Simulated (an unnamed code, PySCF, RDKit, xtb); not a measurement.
# C3H11NTi: which of the isomers drawn lies lowest?, part 3 of 4

A sample of isomers of C3H11NTi is drawn. Aim: find which of them has the lowest free energy at 298.15 K, then its properties. The sample is small against all isomers, and the most stable one of this formula need not be in it. One structure proposed beforehand is put among the starts (marked given), to see whether the search confirms or beats it.

xtb, the unnamed code and PySCF; isolated molecules. Earlier steps stand in the parts before.

## 6. The relaxed candidates

| label | spin | r2SCAN-D4/def2-SVP (kcal/mol) | PBE0-D4/def2-SVP, relaxed (kcal/mol) | time |
| --- | --- | --- | --- | --- |
| c695a | singlet | 0.0 | 0.0 | 3.7 min |
| c091 | singlet | 35.6 | 29.8 | 3.2 min |
| c265 | singlet | 40.9 | 35.7 | 84 s |

c695a: Bond lengths: C1–Ti5 2.067 Å, C2–Ti5 2.062 Å, C3–Ti5 2.066 Å, N4–Ti5 1.858 Å, C1–H6 1.103 Å, C1–H7 1.104 Å, C1–H8 1.105 Å, C2–H9 1.104 Å, C2–H10 1.104 Å, C2–H11 1.104 Å, C3–H12 1.104 Å, C3–H13 1.105 Å, C3–H14 1.103 Å, N4–H15 1.018 Å, N4–H16 1.018 Å. Some angles: C1–Ti5–C2 110.0°, C1–Ti5–C3 104.6°, C1–Ti5–N4 108.7°, C2–Ti5–C3 110.1°, C2–Ti5–N4 113.9°, C3–Ti5–N4 109.1°, Ti5–C1–H6 111.9°, Ti5–C1–H7 109.6°, Ti5–C1–H8 108.9°, Ti5–C2–H9 109.8°.

c091: Bond lengths: C1–N4 1.443 Å, C2–N4 1.437 Å, C3–Ti5 2.044 Å, N4–Ti5 1.839 Å, C1–H6 1.105 Å, C1–H7 1.106 Å, C1–H8 1.106 Å, C2–H9 1.100 Å, C2–H10 1.107 Å, C2–H11 1.107 Å, C3–H12 1.106 Å, C3–H13 1.103 Å, C3–H14 1.106 Å, Ti5–H15 1.711 Å, Ti5–H16 1.715 Å. Some angles: C1–N4–C2 115.8°, C1–N4–Ti5 112.8°, C2–N4–Ti5 131.4°, C3–Ti5–N4 115.9°, N4–C1–H6 110.3°, N4–C1–H7 111.6°, N4–C1–H8 111.8°, N4–C2–H9 110.8°, N4–C2–H10 111.5°, N4–C2–H11 111.3°.

c265: Bond lengths: C1–Ti5 2.102 Å, C2–Ti5 1.835 Å, C3–Ti5 2.102 Å, N4–Ti5 2.191 Å, C1–H6 1.107 Å, C1–H7 1.105 Å, C1–H8 1.106 Å, N4–H9 1.020 Å, N4–H10 1.021 Å, N4–H11 1.020 Å, C3–H12 1.105 Å, C3–H13 1.106 Å, C3–H14 1.107 Å, C2–H15 1.104 Å, C2–H16 1.105 Å. Some angles: C1–Ti5–C2 114.7°, C1–Ti5–C3 118.9°, C1–Ti5–N4 102.6°, C2–Ti5–C3 114.6°, C2–Ti5–N4 99.7°, C3–Ti5–N4 102.4°, Ti5–C1–H6 106.8°, Ti5–C1–H7 113.9°, Ti5–C1–H8 112.8°, Ti5–C2–H15 123.5°.

## 7. Harmonic analysis of the finalists

The lowest few in one piece go on as finalists. In this search the thermal terms come from GFN2-xTB at its own nearest minimum. The first, c695a:

start.xyz

```xyz
16
c695a
C     -0.826836     0.224186    -1.771373
C      2.038955     0.272646     0.023879
C     -0.600785    -1.658319     0.893666
N     -0.786322     1.524845     1.143092
Ti    -0.017684     0.171041     0.129717
H     -1.929385     0.215934    -1.748664
H     -0.490670     1.138121    -2.291785
H     -0.474193    -0.658494    -2.334349
H      2.485038    -0.508672     0.664460
H      2.364002     0.105860    -1.018434
H      2.408596     1.259126     0.354674
H     -0.210881    -1.788076     1.917959
H     -0.188568    -2.455311     0.248865
H     -1.699534    -1.754114     0.917553
H     -0.306522     2.293563     1.606180
H     -1.788214     1.594868     1.308762
```

Launch:

```sh
xtb start.xyz --gfn 2 --ohess tight
```

Output, cut to the lines that bear on the results:

```text
[...]
         ::                     SUMMARY                     ::
         :::::::::::::::::::::::::::::::::::::::::::::::::::::
         :: total energy             -16.484633482740 Eh    ::
         :: gradient norm              0.000440954352 Eh/a0 ::
         :: HOMO-LUMO gap              2.085135676610 eV    ::
         ::.................................................::
         :: SCC energy               -16.695300950110 Eh    ::
         :: -> isotropic ES            0.035875756959 Eh    ::
         :: -> anisotropic ES          0.007715972575 Eh    ::
         :: -> anisotropic XC          0.008683840512 Eh    ::
         :: -> dispersion             -0.007723195639 Eh    ::
         :: repulsion energy           0.210667467370 Eh    ::
         :: add. restraining           0.000000000000 Eh    ::
         :: total charge               0.000000000000 e     ::
         :::::::::::::::::::::::::::::::::::::::::::::::::::::
[...]
          | TOTAL ENERGY              -16.484633482741 Eh   |
          | TOTAL ENTHALPY            -16.350002529469 Eh   |
          | TOTAL FREE ENERGY         -16.400434012920 Eh   |
          | GRADIENT NORM               0.000440952337 Eh/α |
[...]
```

## 8. Zero-point energy and free-energy terms

As xtb prints them, at 298.15 K, with its own treatment of low modes:

| label | SMILES | spin | lowest mode (cm⁻¹) | zero-point (kcal/mol) | G − E (kcal/mol) |
| --- | --- | --- | --- | --- | --- |
| c695a | [CH3][Ti]([CH3])([CH3])[NH2] | singlet | 24 | 76.1 | 52.8 |
| c091 | [CH3][TiH2][N]([CH3])[CH3] ‡ | singlet | 49 | 76.3 | 55.1 |
| c265 | [CH2][Ti]([CH3])([CH3])[NH3] ‡ | singlet | 25 | 75.9 | 52.3 |

‡ marks the bonded skeleton alone, with all bonds drawn single: no Lewis structure was assigned that passes a check against the bond lengths.

## 9. Energies at the top level

Each finalist gets a single point at CCSD(T)/def2-SVP + MP2/def2-TZVPP - MP2/def2-SVP.

c695a, CCSD(T)/def2-SVP:

input.yaml

```yaml
basis:
  gaussian:
    orbitals: def2-SVP
crystal:
  periodic: [false, false, false]
  atoms:
    - {symbol: C, position_ang: [-0.826836, 0.224186, -1.771373]}
    - {symbol: C, position_ang: [2.038955, 0.272646, 0.023879]}
    - {symbol: C, position_ang: [-0.600785, -1.658319, 0.893666]}
    - {symbol: "N", position_ang: [-0.786322, 1.524845, 1.143092]}
    - {symbol: Ti, position_ang: [-0.017684, 0.171041, 0.129717]}
    - {symbol: H, position_ang: [-1.929385, 0.215934, -1.748664]}
    - {symbol: H, position_ang: [-0.490670, 1.138121, -2.291785]}
    - {symbol: H, position_ang: [-0.474193, -0.658494, -2.334349]}
    - {symbol: H, position_ang: [2.485038, -0.508672, 0.664460]}
    - {symbol: H, position_ang: [2.364002, 0.105860, -1.018434]}
    - {symbol: H, position_ang: [2.408596, 1.259126, 0.354674]}
    - {symbol: H, position_ang: [-0.210881, -1.788076, 1.917959]}
    - {symbol: H, position_ang: [-0.188568, -2.455311, 0.248865]}
    - {symbol: H, position_ang: [-1.699534, -1.754114, 0.917553]}
    - {symbol: H, position_ang: [-0.306522, 2.293563, 1.606180]}
    - {symbol: H, position_ang: [-1.788214, 1.594868, 1.308762]}
correlation:
  method: ccsd_t
  frozen_orbitals: {H: 0, "N": 1, Ti: 5, C: 1}
```

Launch:

```sh
dft run input.yaml --threads 2 --pin off --max-ram 6090MiB --events-out events.jsonl --progress --plain --runs-dir runs
```

Output, cut to the lines that bear on the results:

```text
Warning: RAYON_NUM_THREADS=2 ignored (pool sized by the plan → 2); use --threads N
Functional definition: HF
  name "HF"
[...]
1509 factors; integrals over basis functions are off by at most 1.2e-3 eV
[...]
mean field -27826.21828000 eV, -1022.5946605018 hartree, gradient 2.7e-6 eV, S^2 0.000000; 0 other end points of the search recorded, 0 dependent functions left out
9 core orbitals not correlated: weight in the atoms' cores, before any rotation towards them, 1.000 or more for the frozen orbitals, at most 0.000 for the correlated occupied ones
reference -27826.21828000 eV, -1022.5946605018 hartree; 20, 20 occupied and 113, 113 virtual orbitals, 1509 factors
second order -25.28851162 eV of doubles, -0.00000000 eV of singles
cycle   1  -25.97131488 eV  change   -6.8e-1 eV  update   1.7e-1
[...]
cycle  12  -26.94209480 eV  change   -3.5e-5 eV  update   2.3e-5
perturbative correction -1.10722400 eV, -0.0406897316 hartree
Total energy: -27854.26759880 eV, -1023.6254539552 hartree
```

It took 63 s on 2 threads of Arm Neoverse V2, shared host; peak memory 1.2 GiB.

## 10. c695a at MP2/def2-TZVPP

input.yaml: that of step 9 with these lines changed.

```diff
@@ -1,4 +1 @@
-basis:
-  gaussian:
-    orbitals: def2-SVP
 crystal:
@@ -22,4 +19,7 @@
     - {symbol: H, position_ang: [-1.788214, 1.594868, 1.308762]}
+basis:
+  gaussian:
+    orbitals: def2-TZVPP
 correlation:
-  method: ccsd_t
+  method: mp2
   frozen_orbitals: {H: 0, "N": 1, Ti: 5, C: 1}
```

Launch:

```sh
dft run input.yaml --threads 2 --pin off --max-ram 6090MiB --events-out events.jsonl --progress --plain --runs-dir runs
```

Output, cut to the lines that bear on the results:

```text
Warning: RAYON_NUM_THREADS=2 ignored (pool sized by the plan → 2); use --threads N
Functional definition: HF
  name "HF"
[...]
2038 factors; integrals over basis functions are off by at most 1.2e-3 eV
[...]
mean field -27835.03151475 eV, -1022.9185409051 hartree, gradient 2.9e-6 eV, S^2 0.000000; 0 other end points of the search recorded, 0 dependent functions left out
9 core orbitals not correlated: weight in the atoms' cores, before any rotation towards them, 1.000 or more for the frozen orbitals, at most 0.000 for the correlated occupied ones
reference -27835.03151475 eV, -1022.9185409051 hartree; 20, 20 occupied and 313, 313 virtual orbitals, 2038 factors
second order -32.77590195 eV of doubles, -0.00000000 eV of singles
Total energy: -27867.80741670 eV, -1024.1230330853 hartree
```

It took 17 s on 2 threads of Arm Neoverse V2, shared host; peak memory 1.2 GiB.

## 11. c091 at CCSD(T)/def2-SVP

input.yaml

```yaml
crystal:
  periodic: [false, false, false]
  atoms:
    - {symbol: C, position_ang: [-0.176595, 1.278495, -1.609707]}
    - {symbol: C, position_ang: [1.556882, -0.249123, -0.826291]}
    - {symbol: C, position_ang: [-0.525314, -1.360370, 2.102182]}
    - {symbol: N, position_ang: [0.252209, 0.317624, -0.622371]}
    - {symbol: Ti, position_ang: [-0.986535, 0.068229, 0.714321]}
    - {symbol: H, position_ang: [-1.178681, 1.669591, -1.354965]}
    - {symbol: H, position_ang: [0.511525, 2.142660, -1.663354]}
    - {symbol: H, position_ang: [-0.249337, 0.828494, -2.617506]}
    - {symbol: H, position_ang: [1.807569, -0.952665, -0.018522]}
    - {symbol: H, position_ang: [1.615219, -0.799518, -1.784651]}
    - {symbol: H, position_ang: [2.337707, 0.534767, -0.845788]}
    - {symbol: H, position_ang: [-0.208655, -0.846710, 3.029190]}
    - {symbol: H, position_ang: [0.264437, -2.061770, 1.784008]}
    - {symbol: H, position_ang: [-1.451399, -1.929519, 2.307744]}
    - {symbol: H, position_ang: [-1.093114, 1.596185, 1.475843]}
    - {symbol: H, position_ang: [-2.498917, -0.259172, -0.025934]}
basis:
  gaussian:
    orbitals: def2-SVP
correlation:
  method: ccsd_t
  frozen_orbitals: {H: 0, "N": 1, Ti: 5, C: 1}
```

Launch:

```sh
dft run input.yaml --threads 2 --pin off --max-ram 6090MiB --events-out events.jsonl --progress --plain --runs-dir runs
```

Output, cut to the lines that bear on the results:

```text
Warning: RAYON_NUM_THREADS=2 ignored (pool sized by the plan → 2); use --threads N
Functional definition: HF
  name "HF"
[...]
1508 factors; integrals over basis functions are off by at most 1.3e-3 eV
[...]
mean field -27825.03065831 eV, -1022.5510162097 hartree, gradient 7.8e-6 eV, S^2 0.000000; 0 other end points of the search recorded, 0 dependent functions left out
9 core orbitals not correlated: weight in the atoms' cores, before any rotation towards them, 1.000 or more for the frozen orbitals, at most 0.000 for the correlated occupied ones
reference -27825.03065831 eV, -1022.5510162097 hartree; 20, 20 occupied and 113, 113 virtual orbitals, 1508 factors
second order -25.25662946 eV of doubles, -0.00000000 eV of singles
cycle   1  -25.90594995 eV  change   -6.5e-1 eV  update   1.9e-1
[...]
cycle  12  -27.00767190 eV  change   -1.2e-5 eV  update   3.0e-5
perturbative correction -1.14736037 eV, -0.0421647159 hartree
Total energy: -27853.18569058 eV, -1023.5856945615 hartree
```

Wall time 60 s (2 threads of Arm Neoverse V2, shared host); peak memory 1.2 GiB.

For c265 the log finds that unrestricted Hartree-Fock orbitals lie lower, a sign to watch the closed-shell reference there.

## 12. Free energies and the winner

Energies in kcal/mol from c695a; G adds the thermal terms to the CCSD(T)/def2-SVP + MP2/def2-TZVPP - MP2/def2-SVP energy. The columns left of the relaxed level are at the tight-binding geometries.

| label | SMILES | spin | GFN2-xTB | HF/STO-3G | r2SCAN-D4/def2-SVP | PBE0-D4/def2-SVP | HF/def2-SVP | MP2/def2-SVP | CCSD(T)/def2-SVP + MP2/def2-TZVPP - MP2/def2-SVP | G | share at equilibrium | T1 |
| --- | --- | --- | --- | --- | --- | --- | --- | --- | --- | --- | --- | --- |
| c695a | [CH3][Ti]([CH3])([CH3])[NH2] | singlet | 0.0 | 0.0 | 0.0 | 0.0 | 0.0 | 0.0 | 0.0 | 0.0 | 100.0 % | 0.017 |
| c265 | [CH2][Ti]([CH3])([CH3])[NH3] ‡ | singlet | 57.0 | 106.1 | 40.9 | 35.7 | 38.9 | 26.6 | 29.6 | 29.0 | < 0.1 % | 0.018 |
| c091 | [CH3][TiH2][N]([CH3])[CH3] ‡ | singlet | -59.4 | 32.1 | 35.6 | 29.8 | 27.4 | 28.1 | 34.4 | 36.7 | < 0.1 % | 0.019 |

‡ marks the bonded skeleton alone, with all bonds drawn single: no Lewis structure was assigned that passes a check against the bond lengths.

Lowest found: c695a, `[CH3][Ti]([CH3])([CH3])[NH2]`, a singlet. Bond lengths: C1–Ti5 2.067 Å, C2–Ti5 2.062 Å, C3–Ti5 2.066 Å, N4–Ti5 1.858 Å, C1–H6 1.103 Å, C1–H7 1.104 Å, C1–H8 1.105 Å, C2–H9 1.104 Å, C2–H10 1.104 Å, C2–H11 1.104 Å, C3–H12 1.104 Å, C3–H13 1.105 Å, C3–H14 1.103 Å, N4–H15 1.018 Å, N4–H16 1.018 Å. Some angles: C1–Ti5–C2 110.0°, C1–Ti5–C3 104.6°, C1–Ti5–N4 108.7°, C2–Ti5–C3 110.1°, C2–Ti5–N4 113.9°, C3–Ti5–N4 109.1°, Ti5–C1–H6 111.9°, Ti5–C1–H7 109.6°, Ti5–C1–H8 108.9°, Ti5–C2–H9 109.8°.

```xyz
16

C    -0.8268    0.2242   -1.7714
C     2.0390    0.2726    0.0239
C    -0.6008   -1.6583    0.8937
N    -0.7863    1.5248    1.1431
Ti   -0.0177    0.1710    0.1297
H    -1.9294    0.2159   -1.7487
H    -0.4907    1.1381   -2.2918
H    -0.4742   -0.6585   -2.3343
H     2.4850   -0.5087    0.6645
H     2.3640    0.1059   -1.0184
H     2.4086    1.2591    0.3547
H    -0.2109   -1.7881    1.9180
H    -0.1886   -2.4553    0.2489
H    -1.6995   -1.7541    0.9176
H    -0.3065    2.2936    1.6062
H    -1.7882    1.5949    1.3088
```

## 13. Density, orbitals and dipole (PBE0/def2-SVPD)

input.yaml

```yaml
crystal:
  periodic: [false, false, false]
  atoms:
    - symbol: C
      position_ang: [-0.826836, 0.224186, -1.771373]
    - symbol: C
      position_ang: [2.038955, 0.272646, 0.023879]
    - symbol: C
      position_ang: [-0.600785, -1.658319, 0.893666]
    - symbol: "N"
      position_ang: [-0.786322, 1.524845, 1.143092]
    - symbol: Ti
      position_ang: [-0.017684, 0.171041, 0.129717]
    - symbol: H
      position_ang: [-1.929385, 0.215934, -1.748664]
    - symbol: H
      position_ang: [-0.490670, 1.138121, -2.291785]
    - symbol: H
      position_ang: [-0.474193, -0.658494, -2.334349]
    - symbol: H
      position_ang: [2.485038, -0.508672, 0.664460]
    - symbol: H
      position_ang: [2.364002, 0.105860, -1.018434]
    - symbol: H
      position_ang: [2.408596, 1.259126, 0.354674]
    - symbol: H
      position_ang: [-0.210881, -1.788076, 1.917959]
    - symbol: H
      position_ang: [-0.188568, -2.455311, 0.248865]
    - symbol: H
      position_ang: [-1.699534, -1.754114, 0.917553]
    - symbol: H
      position_ang: [-0.306522, 2.293563, 1.606180]
    - symbol: H
      position_ang: [-1.788214, 1.594868, 1.308762]
basis:
  gaussian:
    orbitals: def2-SVPD
total_charge: 0
hamiltonian:
  xc: pbe0
output: {forces: true, orbitals: {seedname: orbitals}}
```

Launch:

```sh
dft run input.yaml --threads 2 --pin off --max-ram 6090MiB --events-out events.jsonl --progress --plain --runs-dir runs
```

Output, cut to the lines that bear on the results:

```text
Warning: RAYON_NUM_THREADS=2 ignored (pool sized by the plan → 2); use --threads N
Functional definition: PBE0
  name "PBE0"
[...]
2027 factors; integrals over basis functions are off by at most 1.3e-3 eV
[...]
mean field -27878.54357261 eV, -1024.5175795378 hartree, gradient 5.8e-5 eV, S^2 0.000000; 0 other end points of the search recorded, 0 dependent functions left out
[...]
Atom 11 at    -0.210881    -1.788076     1.917959 Å, force    -0.020809    -0.006960    -0.037670 eV/Å
Atom 12 at    -0.188568    -2.455311     0.248865 Å, force    -0.018720     0.020698     0.025650 eV/Å
Atom 13 at    -1.699534    -1.754114     0.917553 Å, force     0.038266    -0.008381     0.002591 eV/Å
Atom 14 at    -0.306522     2.293563     1.606180 Å, force    -0.045970    -0.060924    -0.037934 eV/Å
Atom 15 at    -1.788214     1.594868     1.308762 Å, force     0.084238     0.001340    -0.007667 eV/Å
Dipole moment:    -0.055732     0.212460     0.155289 e Å
```

Run time: 11 s. Hardware: 2 threads of Arm Neoverse V2, shared host; peak memory 0.69 GiB.

[end of part 3 of 4]
